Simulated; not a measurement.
# In2SbN: how the settings move a single-point run

Aim: see which settings change the result for In2SbN, by how much, and at what cost. The cell is built on a prototype (ordering on wurtzite) and needn't be the phase found in nature.

Method: reference: DFT, r2SCAN, plane waves, PAW.

## Step 1: The system as given

It takes space group P3m1 (No. 156, trigonal). The conventional cell has a = 3.923 Å, b = 3.923 Å, c = 7.180 Å, α = 90.00°, β = 90.00°, γ = 120.00°. Around N (site symmetry 3m) lie 4 In at 2.15 to 2.32 Å. Around Sb (site symmetry 3m) lie 4 In at 2.77 to 2.94 Å. In (site symmetry 3m) has 1 N at 2.15 Å as nearest neighbours. In (site symmetry 3m) has 3 N at 2.32 Å as nearest neighbours.

Coordinates:

```cif
data_structure
_symmetry_space_group_name_H-M 'P3m1'
_symmetry_Int_Tables_number 156
_cell_length_a 3.9227
_cell_length_b 3.9227
_cell_length_c 7.1797
_cell_angle_alpha 90.000
_cell_angle_beta 90.000
_cell_angle_gamma 120.000
_cell_volume 95.68
loop_
_atom_site_label
_atom_site_type_symbol
_atom_site_symmetry_multiplicity
_atom_site_Wyckoff_symbol
_atom_site_fract_x
_atom_site_fract_y
_atom_site_fract_z
_atom_site_occupancy
N1 N 1 c 0.66667 0.33333 0.00055 1
Sb1 Sb 1 b 0.33333 0.66667 0.47888 1
In1 In 1 c 0.66667 0.33333 0.70067 1
In2 In 1 b 0.33333 0.66667 0.06990 1
```

## Step 2: Baseline

Input file input.yaml:

```yaml
crystal:
  lattice:
    - [3.9227243676, 0.0, 0.0]
    - [-1.9613621838, 3.3971789544, 0.0]
    - [0.0, 0.0, 7.179670452]
  atoms:
    - { symbol: "N", position: [0.6666666667, 0.3333333333, 0.0005517348] }
    - { symbol: Sb, position: [0.3333333333, 0.6666666667, 0.478877857] }
    - { symbol: In, position: [0.6666666667, 0.3333333333, 0.7006669618] }
    - { symbol: In, position: [0.3333333333, 0.6666666667, 0.0699034464] }
kpoints:
  mp_grid: { grid: [6, 6, 4] }
hamiltonian:
  xc: r2scan
scf:
  occupations: { method: fermi_dirac, width: 0.02 }
  n_extra_bands: 5
output:
  forces: true
  stress: true
  eigenvalues: true
  write_density: true
  write_potential: true
  elf: true
  volumetric_format: npy
```

Launch:

```console
$ dft run input.yaml --threads 4 --pin off --max-ram 3686MiB --backend cpu --events-out ev --progress --plain --runs-dir out
```

The main lines of its log:

```text
[...]
Basis set: ecut = 500 eV, 2385 PW (Γ), exchange–correlation on 120×120×216 points (64 copies of the dense FFT grid, shifted against one another)
[...]
k-points: 24 of 144 (time reversal used)
[...]
SCF iter   1: F=—  HF=-18106.665800 eV  |F-HF|=—  |Δ(HF+E_count)|=         —  Δρ=7.65e-3  dr2=4.34e-2  dr2_τ=4.06e-2  ethr=1.77e-3  ⟨swp⟩=7.2  Hψ=3402  notcnv=0
preconditioner: auto → LDOS  [insulator: Δε(μ)=0.046 eV  Ē_g=14.404 eV  σ=0.020 eV  W_gap=0.52  n_scr=22 (ndim 8)  ℏωp=22.8 eV  f_vac=0.023  D(μ)=1.91/eV (n_scr^D=10)  ε∞_Penn≈3.5  β→1.0]
SCF iter   2: F=—  HF=-18106.694963 eV  |F-HF|=—  |Δ(HF+E_count)|=   2.92e-2  Δρ=4.27e-3  dr2=1.86e-2  dr2_τ=4.92e-4  ethr=9.44e-5  ⟨swp⟩=3.0  Hψ=1506  notcnv=0  defer=14
[...]
SCF iter   7: F=—  HF=-18106.688247 eV  |F-HF|=—  |Δ(HF+E_count)|=   9.58e-8  Δρ=1.47e-5  dr2=3.66e-7  dr2_τ=5.66e-9  ethr=6.12e-9  ⟨swp⟩=3.0  Hψ=1103  notcnv=0  defer=14
SCF iter   8: F=-18106.688247 eV  HF=-18106.688247 eV  |F-HF|=2.37e-8  |Δ(HF+E_count)|=   4.51e-8  Δρ=5.35e-6  dr2=4.36e-8  dr2_τ=8.80e-10  ethr=2.17e-10  ⟨swp⟩=12.6  Hψ=5414  notcnv=0
[...]
SCF converged after 8 iterations
Free energy (F): -18106.688247 eV
[...]
E sigma→0 (E₀):  -18106.687042 eV
[...]
Fermi energy:    9.356052 eV
[...]
  P = ⅓ Tr σ = -0.0032 GPa (-0.032 kbar)
[...]
```

Run time: 11 s. Hardware: 4 threads of Arm Neoverse N1, shared host; peak memory 0.62 GiB.

## Step 3: Variant: occupations.width 0.001

input.yaml: that of step 2 with these lines changed.

```diff
@@ -15,3 +15,3 @@
 scf:
-  occupations: { method: fermi_dirac, width: 0.02 }
+  occupations: { method: fermi_dirac, width: 0.001 }
   n_extra_bands: 5
@@ -21,5 +21 @@
   eigenvalues: true
-  write_density: true
-  write_potential: true
-  elf: true
-  volumetric_format: npy
```

Launch:

```console
$ dft run input.yaml --threads 4 --pin off --max-ram 3686MiB --backend cpu --events-out ev --progress --plain --runs-dir out
```

The program printed:

```text
Warning: RAYON_NUM_THREADS=4 ignored (pool sized by the plan → 4); use --threads N
scf.n_extra_bands = 5 over 23 filled bands (N_el = 46.0): the run solves 28 bands
Engine: dft, aarch64-unknown-linux-gnu
Pseudopotentials: kind: paw
Pseudopotential: N, paw, valence charge 5, recommended cutoff 500 eV (meta_gga), N.paw
Pseudopotential: Sb, paw, valence charge 15, recommended cutoff 500 eV (meta_gga), Sb.paw
Pseudopotential: In, paw, valence charge 13, recommended cutoff 500 eV (meta_gga), In.paw
Functional definition: r2SCAN
  parameter k0 = 0.174
  parameter k1 = 0.065
  parameter a1 = 4.9479
  exchange = r2scan_x(k0 = k0, k1 = k1, a1 = a1)
  correlation = r2scan_c
Crystal: 4 atoms, lattice volume = 95.678 Å³
Basis set: ecut = 500 eV, 2385 PW (Γ), exchange–correlation on 120×120×216 points (64 copies of the dense FFT grid, shifted against one another)
Bands: 28, of which v1, the nominal top of the filled ones, is band 23 counted from 1 (22 counted from 0)
Symmetry: 6 space group operations
Space group: P3m1 (ITA 156), of the structure as read, at distance tolerance 4.6e-5 Å
k-points: 24 of 144 (time reversal used)
Non-local potential: N, projectors of the file, l = 0: 2, l = 1: 2, l = 2: 1
Non-local potential: Sb, projectors of the file, l = 0: 2, l = 1: 2, l = 2: 2, l = 3: 2
Non-local potential: In, projectors of the file, l = 0: 2, l = 1: 2, l = 2: 2, l = 3: 2
PAW form: soft (Blöchl's): semilocal exchange-correlation on the pseudo side does not see the compensation charge
PAW frozen core: N, regenerated for the run's functional (the file was generated under x = pbe(κ = 0.804, μ = 0.2195149727645171), c = pbe(β = 0.06672455060314922))
PAW frozen core: Sb, regenerated for the run's functional (the file was generated under x = pbe(κ = 0.804, μ = 0.2195149727645171), c = pbe(β = 0.06672455060314922))
PAW frozen core: In, regenerated for the run's functional (the file was generated under x = pbe(κ = 0.804, μ = 0.2195149727645171), c = pbe(β = 0.06672455060314922))
PAW one-centre angular grid: N, 302 points (default); XC on 160 Gauss nodes
PAW one-centre angular grid: Sb, 590 points (default); XC on 160 Gauss nodes
PAW one-centre angular grid: In, 590 points (default); XC on 289 of its mesh's 2783 points in the sphere
Initial density: superposition of atomic densities (neutral atoms: chi_scale 0, normalization atom), corrected by the library's trained network
Initial wavefunctions: pseudopotential atomic-orbital guess
Functional: x = r2scan, c = r2scan; τ floored in thin density (d = 2e-4 eV/Å³)
SCF iter   1: F=—  HF=-18106.664396 eV  |F-HF|=—  |Δ(HF+E_count)|=         —  Δρ=7.66e-3  dr2=4.35e-2  dr2_τ=4.04e-2  ethr=1.77e-3  ⟨swp⟩=7.2  Hψ=3405  notcnv=0
preconditioner: auto → LDOS  [insulator: Δε(μ)=0.046 eV  Ē_g=14.404 eV  σ=0.001 eV  W_gap=0.83  n_scr=22 (ndim 8)  ℏωp=22.8 eV  f_vac=0.023  D(μ)=11.62/eV (n_scr^D=148)  ε∞_Penn≈3.5  β→1.0]
SCF iter   2: F=—  HF=-18106.695011 eV  |F-HF|=—  |Δ(HF+E_count)|=   3.06e-2  Δρ=4.47e-3  dr2=2.20e-2  dr2_τ=5.55e-4  ethr=9.45e-5  ⟨swp⟩=3.0  Hψ=1491  notcnv=0  defer=23
SCF iter   3: F=—  HF=-18106.688206 eV  |F-HF|=—  |Δ(HF+E_count)|=   6.80e-3  Δρ=2.07e-3  dr2=7.56e-3  dr2_τ=3.51e-5  ethr=4.79e-5  ⟨swp⟩=3.0  Hψ=1235  notcnv=0  defer=23
SCF iter   4: F=—  HF=-18106.687738 eV  |F-HF|=—  |Δ(HF+E_count)|=   4.68e-4  Δρ=1.69e-3  dr2=4.52e-3  dr2_τ=4.02e-5  ethr=1.64e-5  ⟨swp⟩=2.1  Hψ=749  notcnv=0  defer=23
SCF iter   5: F=—  HF=-18106.687442 eV  |F-HF|=—  |Δ(HF+E_count)|=   2.96e-4  Δρ=1.32e-3  dr2=2.54e-3  dr2_τ=5.61e-5  ethr=9.82e-6  ⟨swp⟩=3.1  Hψ=1300  notcnv=0  defer=23
SCF iter   6: F=—  HF=-18106.686892 eV  |F-HF|=—  |Δ(HF+E_count)|=   5.49e-4  Δρ=5.61e-4  dr2=4.39e-4  dr2_τ=7.93e-6  ethr=5.53e-6  ⟨swp⟩=3.3  Hψ=1309  notcnv=0  defer=23
SCF iter   7: F=—  HF=-18106.686890 eV  |F-HF|=—  |Δ(HF+E_count)|=   2.29e-6  Δρ=2.89e-4  dr2=1.40e-4  dr2_τ=1.14e-6  ethr=9.54e-7  ⟨swp⟩=2.2  Hψ=861  notcnv=0  defer=23
SCF iter   8: F=—  HF=-18106.686896 eV  |F-HF|=—  |Δ(HF+E_count)|=   5.60e-6  Δρ=1.81e-4  dr2=8.04e-5  dr2_τ=4.26e-7  ethr=3.05e-7  ⟨swp⟩=3.0  Hψ=1296  notcnv=0  defer=23
SCF iter   9: F=—  HF=-18106.686884 eV  |F-HF|=—  |Δ(HF+E_count)|=   1.17e-5  Δρ=1.22e-4  dr2=3.84e-5  dr2_τ=2.64e-7  ethr=1.75e-7  ⟨swp⟩=2.1  Hψ=820  notcnv=0  defer=23
SCF iter  10: F=—  HF=-18106.686880 eV  |F-HF|=—  |Δ(HF+E_count)|=   3.46e-6  Δρ=4.59e-5  dr2=3.95e-6  dr2_τ=1.72e-7  ethr=8.36e-8  ⟨swp⟩=2.0  Hψ=797  notcnv=0  defer=23
SCF iter  11: F=—  HF=-18106.686880 eV  |F-HF|=—  |Δ(HF+E_count)|=   4.94e-8  Δρ=2.61e-5  dr2=1.44e-6  dr2_τ=3.34e-8  ethr=8.59e-9  ⟨swp⟩=2.0  Hψ=1264  notcnv=0  defer=23
SCF iter  12: F=—  HF=-18106.686880 eV  |F-HF|=—  |Δ(HF+E_count)|=   6.02e-8  Δρ=1.21e-5  dr2=5.41e-7  dr2_τ=3.10e-9  ethr=3.12e-9  ⟨swp⟩=2.5  Hψ=1209  notcnv=0  defer=23
SCF iter  13: F=—  HF=-18106.686880 eV  |F-HF|=—  |Δ(HF+E_count)|=   2.43e-8  Δρ=8.72e-6  dr2=3.01e-7  dr2_τ=1.93e-9  ethr=1.18e-9  ⟨swp⟩=2.0  Hψ=1059  notcnv=0  defer=23
SCF iter  14: F=-18106.686880 eV  HF=-18106.686880 eV  |F-HF|=1.82e-8  |Δ(HF+E_count)|=   3.94e-8  Δρ=5.29e-6  dr2=5.60e-8  dr2_τ=3.84e-10  ethr=2.17e-10  ⟨swp⟩=7.7  Hψ=2959  notcnv=0
SCF 1 converged in 14 iterations: F = -18106.686880 eV  dr2 = 5.60e-8
SCF converged after 14 iterations
Free energy (F): -18106.686880 eV
Harris-Foulkes:  -18106.686880 eV  (|F-HF|=1.82e-8)
Internal energy: -18106.686833 eV  (E = F + TS)
E sigma→0 (E₀):  -18106.686857 eV
Entropy (-TS):   -0.000047 eV (-0.012 meV/atom)
Fermi energy:    9.383016 eV
--- Per-component energies (eV) ---
  E_band       = -281.668790
  E_kinetic    = 818.941892
  E_local      = -4349.530981  (includes V_loc(G=0)·N_el)
  E_nonlocal   = 1145.938574
  E_hartree    = 1814.715433
  E_xc         = -586.687175
  E_vxc        = -397.752012  (∫ρ·V_xc dr)
  E_paw        = -13101.507030  (= ΣΔE_a)
  E_vpaw       = -1155.197839  (= ΣTr[D̂ρ^β])
  E_aug_tail   = 0.000032  (compensation charges beyond the density's cutoff)
  E_vtau       = 26.502554  (kinetic-family band-sum trace: ∫τ·v_τ [+ j·A + Jᵃ·Aᵃ] dr)
  E_ewald      = -3850.965143
  E_core_change = 2.407564  (= ΣΔE_core)
  E_smearing   = -0.000047  (= −TS)
  E_closure    = 0.000000  (closes the sum)
  Σ components = -18106.686880   (vs F -18106.686880, Δ=0.00e0)
--- Forces (eV/Å), atoms counted from 1 ---
  atom   1  N     -0.00000000    -0.00000000     0.00181062
  atom   2  Sb    -0.00000000    -0.00000000    -0.00758634
  atom   3  In     0.00000000     0.00000000    -0.00227470
  atom   4  In    -0.00000000    -0.00000000     0.00795747
  max |Σ_I F_I| component: 9.30e-5 eV/Å
--- Stress (GPa, compression-positive) ---
       -0.021699      -0.000000       0.000000
       -0.000000      -0.021699      -0.000000
        0.000000      -0.000000      -0.016082
  P = ⅓ Tr σ = -0.0198 GPa (-0.198 kbar)
--- Band table (eV; the first three rows and the last of 24) ---
  k-point 0: bands = ["-20.5430", "-20.5430", "-20.5341", "-20.5149", "-20.5149", "-7.5326", "-6.4899", "-6.4850", "-6.4850", "-6.4217", "-6.4217", "-6.3571", "-6.3571", "-6.2288", "-6.2288", "-5.3914", "-2.3637", "2.1651", "6.5444", "6.5972", "6.5972", "7.1286", "10.2292", "10.2292", "12.1978", "14.2614", "14.2614", "14.2977"]
  k-point 1: bands = ["-20.5430", "-20.5430", "-20.5341", "-20.5149", "-20.5149", "-7.5336", "-6.4843", "-6.4843", "-6.4793", "-6.4244", "-6.4244", "-6.3542", "-6.3542", "-6.2298", "-6.2298", "-5.3813", "-2.4806", "2.6521", "5.4129", "6.6076", "6.6076", "7.9770", "10.1998", "10.1998", "11.7022", "13.6571", "14.3340", "14.3340"]
  k-point 2: bands = ["-20.5430", "-20.5430", "-20.5340", "-20.5149", "-20.5149", "-7.5345", "-6.4835", "-6.4835", "-6.4687", "-6.4270", "-6.4270", "-6.3514", "-6.3514", "-6.2308", "-6.2308", "-5.3705", "-2.5902", "3.5721", "4.2414", "6.6181", "6.6181", "8.4626", "10.1705", "10.1705", "11.2202", "13.6346", "14.4411", "14.4411"]
  k-point 23: bands = ["-20.5432", "-20.5423", "-20.5244", "-20.5095", "-20.5094", "-7.5963", "-6.5200", "-6.4889", "-6.4859", "-6.4017", "-6.3531", "-6.2983", "-6.2901", "-6.2708", "-6.2694", "-4.4831", "-0.0129", "2.6071", "3.1052", "4.4644", "5.6041", "5.9911", "7.1480", "10.3418", "10.8185", "11.3319", "12.5411", "14.0511"]
```

It took 12 s on 4 threads of Arm Neoverse N1, shared host; peak memory 0.63 GiB.

Changing the smearing hardly moves the energy: 0.0 meV/atom.

## Step 4: Changed: xc lda

input.yaml: that of step 2 with these lines changed.

```diff
@@ -13,3 +13,3 @@
 hamiltonian:
-  xc: r2scan
+  xc: lda
 scf:
@@ -21,5 +21 @@
   eigenvalues: true
-  write_density: true
-  write_potential: true
-  elf: true
-  volumetric_format: npy
```

Launch:

```console
$ dft run input.yaml --threads 4 --pin off --max-ram 3686MiB --backend cpu --events-out ev --progress --plain --runs-dir out
```

The program printed:

```text
Warning: RAYON_NUM_THREADS=4 ignored (pool sized by the plan → 4); use --threads N
scf.n_extra_bands = 5 over 23 filled bands (N_el = 46.0): the run solves 28 bands
[... 2 set-up lines as earlier in the session ...]
Pseudopotential: N, paw, valence charge 5, recommended cutoff 420 eV (normal), N.paw
Pseudopotential: Sb, paw, valence charge 15, recommended cutoff 420 eV (normal), Sb.paw
Pseudopotential: In, paw, valence charge 13, recommended cutoff 420 eV (normal), In.paw
Functional definition: SPW92
  exchange = slater_x
  correlation = pw_c
Crystal: 4 atoms, lattice volume = 95.678 Å³
Basis set: ecut = 420 eV, 1907 PW (Γ)
Bands: 28, of which v1, the nominal top of the filled ones, is band 23 counted from 1 (22 counted from 0)
[... 2 set-up lines as earlier in the session ...]
k-points: 24 of 144 (time reversal used)
[... 4 set-up lines as earlier in the session ...]
PAW frozen core: N, regenerated for the run's functional, and the local potential with it (the file was generated under x = pbe(κ = 0.804, μ = 0.2195149727645171), c = pbe(β = 0.06672455060314922))
PAW frozen core: Sb, regenerated for the run's functional, and the local potential with it (the file was generated under x = pbe(κ = 0.804, μ = 0.2195149727645171), c = pbe(β = 0.06672455060314922))
PAW frozen core: In, regenerated for the run's functional, and the local potential with it (the file was generated under x = pbe(κ = 0.804, μ = 0.2195149727645171), c = pbe(β = 0.06672455060314922))
PAW one-centre angular grid: N, 110 points (default); XC on 64 Gauss nodes
PAW one-centre angular grid: Sb, 590 points (default); XC on 64 Gauss nodes
PAW one-centre angular grid: In, 590 points (default); XC on 64 Gauss nodes
[... 2 set-up lines as earlier in the session ...]
Functional: x = slater, c = lda
SCF iter   1: F=—  HF=-17622.821657 eV  |F-HF|=—  |Δ(HF+E_count)|=         —  Δρ=1.23e-2  dr2=1.89e-1  ethr=1.77e-3  ⟨swp⟩=6.8  Hψ=3332  notcnv=0
preconditioner: auto → LDOS  [metal: Δε(μ)=0.035 eV  Ē_g=13.442 eV  σ=0.020 eV  W_gap=0.40  n_scr=22 (ndim 8)  ℏωp=22.8 eV  f_vac=0.023  D(μ)=1.69/eV (n_scr^D=4)  β→1.0]
SCF iter   2: F=—  HF=-17622.799510 eV  |F-HF|=—  |Δ(HF+E_count)|=   2.21e-2  Δρ=8.76e-3  dr2=6.59e-2  ethr=4.10e-4  ⟨swp⟩=3.0  Hψ=1465  notcnv=0  defer=15
SCF iter   3: F=—  HF=-17622.780036 eV  |F-HF|=—  |Δ(HF+E_count)|=   1.95e-2  Δρ=1.89e-3  dr2=5.00e-3  ethr=1.43e-4  ⟨swp⟩=2.8  Hψ=1224  notcnv=0  defer=15
SCF iter   4: F=—  HF=-17622.779028 eV  |F-HF|=—  |Δ(HF+E_count)|=   1.01e-3  Δρ=4.17e-4  dr2=1.79e-4  ethr=1.09e-5  ⟨swp⟩=3.0  Hψ=1191  notcnv=0  defer=15
SCF iter   5: F=—  HF=-17622.778977 eV  |F-HF|=—  |Δ(HF+E_count)|=   5.18e-5  Δρ=9.62e-5  dr2=1.95e-5  ethr=3.89e-7  ⟨swp⟩=2.0  Hψ=1012  notcnv=0  defer=15
SCF iter   6: F=—  HF=-17622.778979 eV  |F-HF|=—  |Δ(HF+E_count)|=   2.84e-6  Δρ=2.34e-5  dr2=1.14e-6  ethr=4.24e-8  ⟨swp⟩=2.0  Hψ=770  notcnv=0  defer=15
SCF iter   7: F=—  HF=-17622.778979 eV  |F-HF|=—  |Δ(HF+E_count)|=   6.09e-9  Δρ=1.28e-5  dr2=1.74e-7  ethr=2.47e-9  ⟨swp⟩=2.0  Hψ=1207  notcnv=0  defer=15
SCF iter   8: F=-17622.778979 eV  HF=-17622.778979 eV  |F-HF|=3.97e-9  |Δ(HF+E_count)|=   6.58e-8  Δρ=2.66e-6  dr2=8.60e-9  ethr=2.17e-10  ⟨swp⟩=8.0  Hψ=2923  notcnv=0
SCF 1 converged in 8 iterations: F = -17622.778979 eV  dr2 = 8.60e-9
SCF converged after 8 iterations
Free energy (F): -17622.778979 eV
Harris-Foulkes:  -17622.778979 eV  (|F-HF|=3.97e-9)
Internal energy: -17622.776785 eV  (E = F + TS)
E sigma→0 (E₀):  -17622.777882 eV
Entropy (-TS):   -0.002194 eV (-0.549 meV/atom)
Fermi energy:    8.879402 eV
--- Per-component energies (eV) ---
  E_band       = -266.716212
  E_kinetic    = 821.264230
  E_local      = -4355.560999  (includes V_loc(G=0)·N_el)
  E_nonlocal   = 1155.611632
  E_hartree    = 1804.571980
  E_xc         = -622.174656
  E_vxc        = -372.740550  (∫ρ·V_xc dr)
  E_paw        = -12576.731901  (= ΣΔE_a)
  E_vpaw       = -1124.434176  (= ΣTr[D̂ρ^β])
  E_aug_tail   = 0.000132  (compensation charges beyond the density's cutoff)
  E_ewald      = -3850.965143
  E_core_change = 1.207940  (= ΣΔE_core)
  E_smearing   = -0.002194  (= −TS)
  E_closure    = 0.000000  (closes the sum)
  Σ components = -17622.778979   (vs F -17622.778979, Δ=0.00e0)
--- Forces (eV/Å), atoms counted from 1 ---
  atom   1  N     -0.00000000    -0.00000000    -0.07275130
  atom   2  Sb    -0.00000000    -0.00000000     0.12737207
  atom   3  In     0.00000000     0.00000000    -0.00442481
  atom   4  In    -0.00000000    -0.00000000    -0.05017757
  max |Σ_I F_I| component: 1.84e-5 eV/Å
--- Stress (GPa, compression-positive) ---
       -3.094219      -0.000000      -0.000000
       -0.000000      -3.094219      -0.000000
       -0.000000      -0.000000      -3.261074
  P = ⅓ Tr σ = -3.1498 GPa (-31.498 kbar)
--- Band table (eV; the first three rows and the last of 24) ---
  k-point 0: bands = ["-19.9339", "-19.9339", "-19.9328", "-19.9066", "-19.9066", "-6.8604", "-6.0427", "-6.0328", "-6.0328", "-5.9775", "-5.9775", "-5.8999", "-5.8999", "-5.8052", "-5.8052", "-4.8163", "-2.1645", "2.0617", "6.1316", "6.4594", "6.4594", "6.9744", "9.9594", "9.9594", "11.3595", "13.5960", "13.6509", "13.6509"]
  k-point 1: bands = ["-19.9339", "-19.9339", "-19.9328", "-19.9066", "-19.9066", "-6.8620", "-6.0328", "-6.0319", "-6.0319", "-5.9799", "-5.9799", "-5.8974", "-5.8974", "-5.8063", "-5.8063", "-4.7982", "-2.2959", "2.5499", "5.1795", "6.4697", "6.4697", "7.6008", "9.9294", "9.9294", "11.0185", "12.9348", "13.7312", "13.7312"]
  k-point 2: bands = ["-19.9339", "-19.9339", "-19.9328", "-19.9066", "-19.9066", "-6.8635", "-6.0309", "-6.0309", "-6.0230", "-5.9823", "-5.9823", "-5.8949", "-5.8949", "-5.8074", "-5.8074", "-4.7788", "-2.4189", "3.4970", "4.0272", "6.4801", "6.4801", "7.9788", "9.8995", "9.8995", "10.6691", "12.8780", "13.8545", "13.8545"]
  k-point 23: bands = ["-19.9353", "-19.9348", "-19.9241", "-19.9005", "-19.9003", "-6.9309", "-6.0679", "-6.0382", "-6.0348", "-5.9380", "-5.9154", "-5.8627", "-5.8481", "-5.8476", "-5.8380", "-3.8010", "-0.0057", "2.4154", "2.9918", "4.3397", "5.5090", "5.8738", "7.0642", "9.8253", "10.1834", "10.8582", "11.8422", "13.4168"]
```

It took 3.2 s on 4 threads of Arm Neoverse N1, shared host; peak memory 0.43 GiB.

A change of functional puts the total energy on another scale; the pressure goes from 0.0 to -3.1 GPa and the largest force goes from 0.00 to 0.13 eV/Å. At this fixed cell a lower pressure means that this functional prefers a smaller volume than the reference.

## Step 5: Side by side

```tsv
run	ending	energy change	pressure (GPa)	gap (eV)	force (eV/Å)	cycles	time
reference	converged	0	0.0	0.00	0.00	8	11 s
1: occupations.width 0.001	converged	0.0 meV/atom (σ→0)	0.0	0.00	0.01	14	12 s
2: xc lda	converged	not comparable	-3.1	0.00	0.13	8	3.2 s
```

Times don't compare one to one where runs were asked for different outputs or read a saved state (see the inputs); cycles may leave out searches for a lower state.

Residual by cycle in the longest SCF loop of each run; runs are numbered as in the table. The quantity is the density residual dr2, in eV.

```tsv
cycle	reference	run 1	run 2
1	0.0434	0.0435	0.189
2	0.0186	0.022	0.0659
3	0.00169	0.00756	0.005
5	3.2e-5	0.00254	1.9e-5
6	2.8e-6	4.4e-4	1.1e-6
7	3.7e-7	1.4e-4	1.7e-7
8	4.4e-8	8.0e-5	8.6e-9
9	-	3.8e-5	-
10	-	4.0e-6	-
12	-	5.4e-7	-
13	-	3.0e-7	-
14	-	5.6e-8	-
```

**Reading.** «occupations.width 0.001» leaves the energy as it was. The pressure spans -3.1 to 0.0 GPa over the reference and the converged variants. Semilocal functionals close small gaps, so the missing gap need not be the real solid's. Of the variants the dearest is «occupations.width 0.001» (12 s), the cheapest «xc lda» (3.2 s), on a shared host.
